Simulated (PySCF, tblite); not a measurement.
# H₁₅N₃O₄PSi₃+, a fragment of a glass network as drawn (branched 4): infrared bands, interaction energy and NMR shifts, part 4 of 4

tblite 0.8.0 and PySCF 2.14.0. Atoms count from 0, parts from 1.

### 8 Nuclear shieldings: minimum 2 of the search, PBE0/pcSseg-1

The job: settings as JSON, then the geometry in Å.

```
{"job": {"kind": "nmr", "xc": "PBE0", "basis": "pcSseg-1", "pop": false}, "charge": 1, "multiplicity": 1, "parts": [{"atoms": "0-21", "charge": 0, "multiplicity": 1}, {"atoms": "22-25", "charge": 1, "multiplicity": 1}]}
O      3.557922     0.175736    -0.249318
P      2.800158     0.760541     0.950937
O      3.681512     0.520877     2.217394
O      2.671702     2.292112     0.649215
N      1.353826     0.158587     1.312922
Si     0.123230     0.161349     0.045316
N      0.677794    -0.849024    -1.241947
Si    -0.289203    -1.336760    -2.633436
N     -1.272199    -0.320491     0.895706
Si    -2.880102    -0.617953     0.255632
H      4.630992     0.592803     2.093184
H      2.147634     2.816372     1.256316
H      1.367346    -0.588342     1.980608
H      0.099569     1.525011    -0.482025
H      1.335063    -1.562952    -0.959470
H     -1.366410    -2.249725    -2.273780
H      0.719805    -1.956323    -3.502098
H     -0.768647    -0.067247    -3.174562
H     -1.213876    -0.368005     1.900519
H     -3.805809    -0.021191     1.213183
H     -3.059204    -2.066904     0.144881
H     -2.866983     0.029884    -1.052563
O      2.724621     0.854471    -2.533283
H      1.886050     0.372183    -2.575319
H      3.249784     0.621695    -3.305942
H      3.278611     0.488963    -1.188690
```

Level: GIAO PBE0/pcSseg-1 NMR shielding, non-relativistic, gas phase.

Log:

```text
coarse grid: 23328 points
cycle   1  E = -1682.5155446941  dE =  1.991e+00  |g| = 1.282e+00  |ddm| = 4.691e+00
cycle   2  E = -1682.3053263811  dE =  2.102e-01  |g| = 1.677e+00  |ddm| = 1.851e+00
cycle   3  E = -1682.7996195985  dE = -4.943e-01  |g| = 1.251e-01  |ddm| = 1.171e+00
cycle   4  E = -1682.8020184776  dE = -2.399e-03  |g| = 6.459e-02  |ddm| = 1.296e-01
cycle   5  E = -1682.8028191397  dE = -8.007e-04  |g| = 1.067e-02  |ddm| = 4.611e-02
cycle   6  E = -1682.8028380179  dE = -1.888e-05  |g| = 3.867e-03  |ddm| = 1.051e-02
cycle   7  E = -1682.8028405188  dE = -2.501e-06  |g| = 1.015e-03  |ddm| = 2.969e-03
final grid: 206096 points
cycle   8  E = -1682.8937096033  dE = -5.654e-05  |g| = 1.061e-02  |ddm| = 3.075e-02
cycle   9  E = -1682.8936859408  dE =  2.366e-05  |g| = 1.525e-02  |ddm| = 1.709e-02
cycle  10  E = -1682.8937305071  dE = -4.457e-05  |g| = 6.091e-04  |ddm| = 1.061e-02
cycle  11  E = -1682.8937305716  dE = -6.448e-08  |g| = 2.772e-04  |ddm| = 7.844e-04
cycle  12  E = -1682.8937305851  dE = -1.353e-08  |g| = 1.029e-04  |ddm| = 2.536e-04
cycle  13  E = -1682.8937305869  dE = -1.799e-09  |g| = 2.494e-05  |ddm| = 8.069e-05
cycle  14  E = -1682.8937305870  dE = -1.228e-10  |g| = 4.374e-06  |ddm| = 2.221e-05
converged SCF energy = -1682.8937305870

GIAO shielding tensors (ppm)
atom      isotropic    diamagn.    paramagn.     s11        s22        s33       span
  0 O      206.108     394.757    -188.649    179.557    193.010    245.757     66.200
  1 P      304.251     966.466    -662.214    265.284    307.502    339.968     74.684
  2 O      236.716     385.464    -148.748    202.565    211.984    295.600     93.035
  3 O      222.874     390.438    -167.564    192.985    199.927    275.711     82.727
  4 N      198.492     337.557    -139.066    170.742    185.086    239.646     68.904
  5 Si     386.706     888.849    -502.143    336.257    404.445    419.416     83.159
  6 N      220.343     334.951    -114.609    188.832    221.450    250.747     61.915
  7 Si     405.869     881.283    -475.414    360.523    407.776    449.309     88.786
  8 N      241.784     331.178     -89.394    218.426    228.496    278.429     60.003
  9 Si     401.626     880.934    -479.308    358.542    403.885    442.450     83.907
 10 H       27.010      23.711       3.299     18.878     21.304     40.849     21.971
 11 H       27.204      31.569      -4.365     20.003     21.884     39.724     19.721
 12 H       28.948      36.624      -7.676     21.254     27.862     37.729     16.474
 13 H       26.452      37.014     -10.562     23.316     25.733     30.307      6.991
 14 H       30.991      39.091      -8.100     23.934     29.858     39.181     15.247
 15 H       26.619      30.085      -3.466     22.238     25.583     32.037      9.799
 16 H       26.793      29.181      -2.388     22.420     25.533     32.427     10.006
 17 H       26.749      30.880      -4.131     23.932     25.113     31.202      7.269
 18 H       31.233      36.456      -5.223     21.561     30.160     41.978     20.416
 19 H       26.669      28.923      -2.255     22.482     24.716     32.807     10.325
 20 H       26.689      29.941      -3.252     22.899     24.815     32.354      9.455
 21 H       26.961      31.590      -4.629     23.441     26.822     30.620      7.179
 22 O      299.179     392.004     -92.825    259.986    304.666    332.886     72.901
 23 H       27.195      34.156      -6.961     15.535     22.139     43.912     28.377
 24 H       28.700      29.133      -0.433     20.464     22.347     43.290     22.826
 25 H       17.340      27.005      -9.666      2.692      5.949     43.377     40.685

== part 1 alone, relaxed ==
coarse grid: 20384 points
cycle   1  E = -1605.7914856228  dE =  1.719e+00  |g| = 1.299e+00  |ddm| = 4.481e+00
cycle   2  E = -1605.3995778103  dE =  3.919e-01  |g| = 1.934e+00  |ddm| = 2.388e+00
cycle   3  E = -1606.0788714101  dE = -6.793e-01  |g| = 3.056e-01  |ddm| = 1.681e+00
cycle   4  E = -1606.0956577713  dE = -1.679e-02  |g| = 7.224e-02  |ddm| = 2.543e-01
cycle   5  E = -1606.0965208770  dE = -8.631e-04  |g| = 1.642e-02  |ddm| = 5.540e-02
cycle   6  E = -1606.0965697531  dE = -4.888e-05  |g| = 6.578e-03  |ddm| = 1.841e-02
cycle   7  E = -1606.0965777839  dE = -8.031e-06  |g| = 1.379e-03  |ddm| = 5.046e-03
final grid: 178768 points
cycle   8  E = -1606.1751151411  dE = -2.308e-05  |g| = 1.264e-02  |ddm| = 2.634e-02
cycle   9  E = -1606.1750696818  dE =  4.546e-05  |g| = 1.990e-02  |ddm| = 2.240e-02
cycle  10  E = -1606.1751441911  dE = -7.451e-05  |g| = 1.733e-03  |ddm| = 1.454e-02
cycle  11  E = -1606.1751447082  dE = -5.171e-07  |g| = 4.063e-04  |ddm| = 1.479e-03
cycle  12  E = -1606.1751447365  dE = -2.837e-08  |g| = 9.542e-05  |ddm| = 3.660e-04
cycle  13  E = -1606.1751447383  dE = -1.779e-09  |g| = 2.326e-05  |ddm| = 1.035e-04
cycle  14  E = -1606.1751447384  dE = -9.777e-11  |g| = 9.406e-06  |ddm| = 2.438e-05
converged SCF energy = -1606.1751447384

GIAO shielding tensors (ppm)
atom      isotropic    diamagn.    paramagn.     s11        s22        s33       span
  0 O      172.404     402.307    -229.903    133.916    180.519    202.776     68.860
  1 P      313.070     966.448    -653.378    233.273    258.145    447.791    214.518
  2 O      217.645     385.699    -168.054    171.604    179.388    301.942    130.337
  3 O      222.851     392.786    -169.935    187.149    200.796    280.609     93.460
  4 N      193.666     335.696    -142.031    165.324    179.104    236.570     71.246
  5 Si     383.958     887.257    -503.299    347.177    397.443    407.254     60.077
  6 N      232.414     335.374    -102.960    208.258    222.340    266.645     58.387
  7 Si     411.019     881.302    -470.284    370.057    402.717    460.282     90.226
  8 N      243.723     330.099     -86.377    217.116    232.065    281.987     64.871
  9 Si     407.747     880.646    -472.899    364.606    396.287    462.348     97.742
 10 H       28.502      26.387       2.116     21.235     23.699     40.573     19.338
 11 H       28.556      32.041      -3.485     22.166     24.091     39.411     17.245
 12 H       30.151      36.999      -6.848     22.835     29.040     38.579     15.744
 13 H       26.641      34.981      -8.340     23.017     25.490     31.415      8.398
 14 H       28.467      38.224      -9.757     15.357     27.228     42.816     27.459
 15 H       26.791      30.425      -3.634     23.113     24.697     32.563      9.450
 16 H       26.859      29.450      -2.591     22.704     25.283     32.589      9.885
 17 H       26.885      31.113      -4.229     23.548     25.912     31.194      7.646
 18 H       31.649      36.095      -4.446     22.682     30.269     41.996     19.314
 19 H       26.895      28.622      -1.727     22.861     24.917     32.908     10.047
 20 H       26.747      30.210      -3.462     22.628     25.781     31.832      9.204
 21 H       26.938      30.535      -3.597     24.052     25.326     31.436      7.384

== part 2 alone, relaxed ==
coarse grid: 2952 points
cycle   1  E = -76.5774225892  dE =  3.636e-01  |g| = 3.174e-01  |ddm| = 1.388e+00
cycle   2  E = -76.5803509265  dE = -2.928e-03  |g| = 3.036e-01  |ddm| = 2.812e-01
cycle   3  E = -76.5945182219  dE = -1.417e-02  |g| = 5.118e-02  |ddm| = 1.377e-01
cycle   4  E = -76.5949350199  dE = -4.168e-04  |g| = 3.672e-03  |ddm| = 2.069e-02
cycle   5  E = -76.5949369679  dE = -1.948e-06  |g| = 2.231e-04  |ddm| = 1.582e-03
final grid: 27328 points
cycle   6  E = -76.6076958520  dE = -9.856e-06  |g| = 1.573e-03  |ddm| = 5.566e-03
cycle   7  E = -76.6076957286  dE =  1.234e-07  |g| = 1.728e-03  |ddm| = 1.224e-03
cycle   8  E = -76.6076961915  dE = -4.629e-07  |g| = 1.417e-04  |ddm| = 7.231e-04
cycle   9  E = -76.6076961947  dE = -3.202e-09  |g| = 1.183e-05  |ddm| = 5.628e-05
cycle  10  E = -76.6076961947  dE = -2.454e-11  |g| = 1.317e-06  |ddm| = 6.580e-06
converged SCF energy = -76.6076961947

GIAO shielding tensors (ppm)
atom      isotropic    diamagn.    paramagn.     s11        s22        s33       span
  0 O      298.184     380.594     -82.409    266.472    314.030    314.051     47.579
  1 H       23.782      24.533      -0.751     16.691     17.376     37.279     20.588
  2 H       23.779      24.529      -0.750     16.689     17.373     37.274     20.586
  3 H       23.786      24.537      -0.751     16.693     17.381     37.284     20.591
```

Run time: 2.8 min. Hardware: 1 thread of Intel Xeon 6975P-C, shared host; peak memory 1.6 GiB.

In short: δ O0 130.0, O3 113.2, O2 99.4, O22 36.9, H25 14.38, H13 5.26 ppm.

### 9 Comparing the runs

Energies in kcal/mol, with wall time:

```
                                          run  counterpoise  BSSE  electrostatic  Pauli  orbital  dispersion     time
                         PBE0-D3(BJ)/def2-SVP        -137.2  4.89         -84.33  81.42   -135.8       -3.35  2.5 min
minimum 2 of the search, PBE0-D3(BJ)/def2-SVP        -138.1  4.11         -77.89  76.60   -138.4       -2.54     97 s
```

### 10 Outcome

The summary covers parts 1 to 4.

| quantity | value |
| --- | --- |
| binding energy (GFN2-xTB) | -66.08 kcal/mol (rough: tight binding is poor for bare ions) |
| strongest single infrared mode (GFN2-xTB) | 2007 cm⁻¹ |
| interaction energy, counterpoise (PBE0-D3(BJ)/def2-SVP) | -137.2 kcal/mol |
| superposition error | 4.89 kcal/mol |
| binding energy (with deformation) | -73.70 kcal/mol |
| ΔG of binding, 298 K, 1 atm (xTB thermal terms) | -62.2 kcal/mol |
| 1H shifts against TMS (PBE0/pcSseg-1) | 16.05, 7.09, 5.56, 5.09, 5.06, 5.04, 4.94, 4.89, 4.72, 4.71, 4.43, 3.01, 2.66, 0.49 ppm and more |
| 17O shifts against H2O (PBE0/pcSseg-1) | 144.4, 108.2, 107.2, 51.5 ppm |
| 31P shifts against H3PO4 (PBE0/pcSseg-1) | 13.0 ppm |
| 15N shifts against NH3 (PBE0/pcSseg-1) | 72.9, 33.8, 29.5 ppm |
| 29Si shifts against TMS (PBE0/pcSseg-1) | -30.1, -51.5, -53.5 ppm |
| range of the interaction energy over the runs of this table | -138.1 to -137.2 kcal/mol |

In words: Bonds broke on relaxing, so the results belong to the rearranged structure. New bonds formed on relaxing, so the results belong to the rearranged structure. In the structure that the search hands on, at its xTB geometry, the leading contact, judged by the atoms' radii, is O0···H25 (bond, 1.05 Å). Further contacts there: H24···N8 (hydrogen bond, 1.92 Å). No mode is imaginary at GFN2-xTB; the softest lies at 40 cm⁻¹. At this geometry H25 has moved to O0 of another part (1.05 Å), so this energy is mostly that of cutting a chemical bond between strained fragments, not an intermolecular interaction. The parts are strongly deformed in the cluster, so the interaction energy holds bonds cut by the partition and is not to be read as the attraction of intact molecules. With harmonic xTB thermal terms the free energy of binding in the gas phase is about -62.2 kcal/mol; soft modes make that rough. The geometry is that of tight binding, not a minimum at this level, so the binding values are rough. The interaction energy runs from -138.1 (minimum 2 of the search, PBE0-D3(BJ)/def2-SVP) to -137.2 kcal/mol (PBE0-D3(BJ)/def2-SVP). A capped cluster stands for the solid here, so long-range fields and strain are missing, and bands or shifts of the capping hydrogens have no counterpart in it.
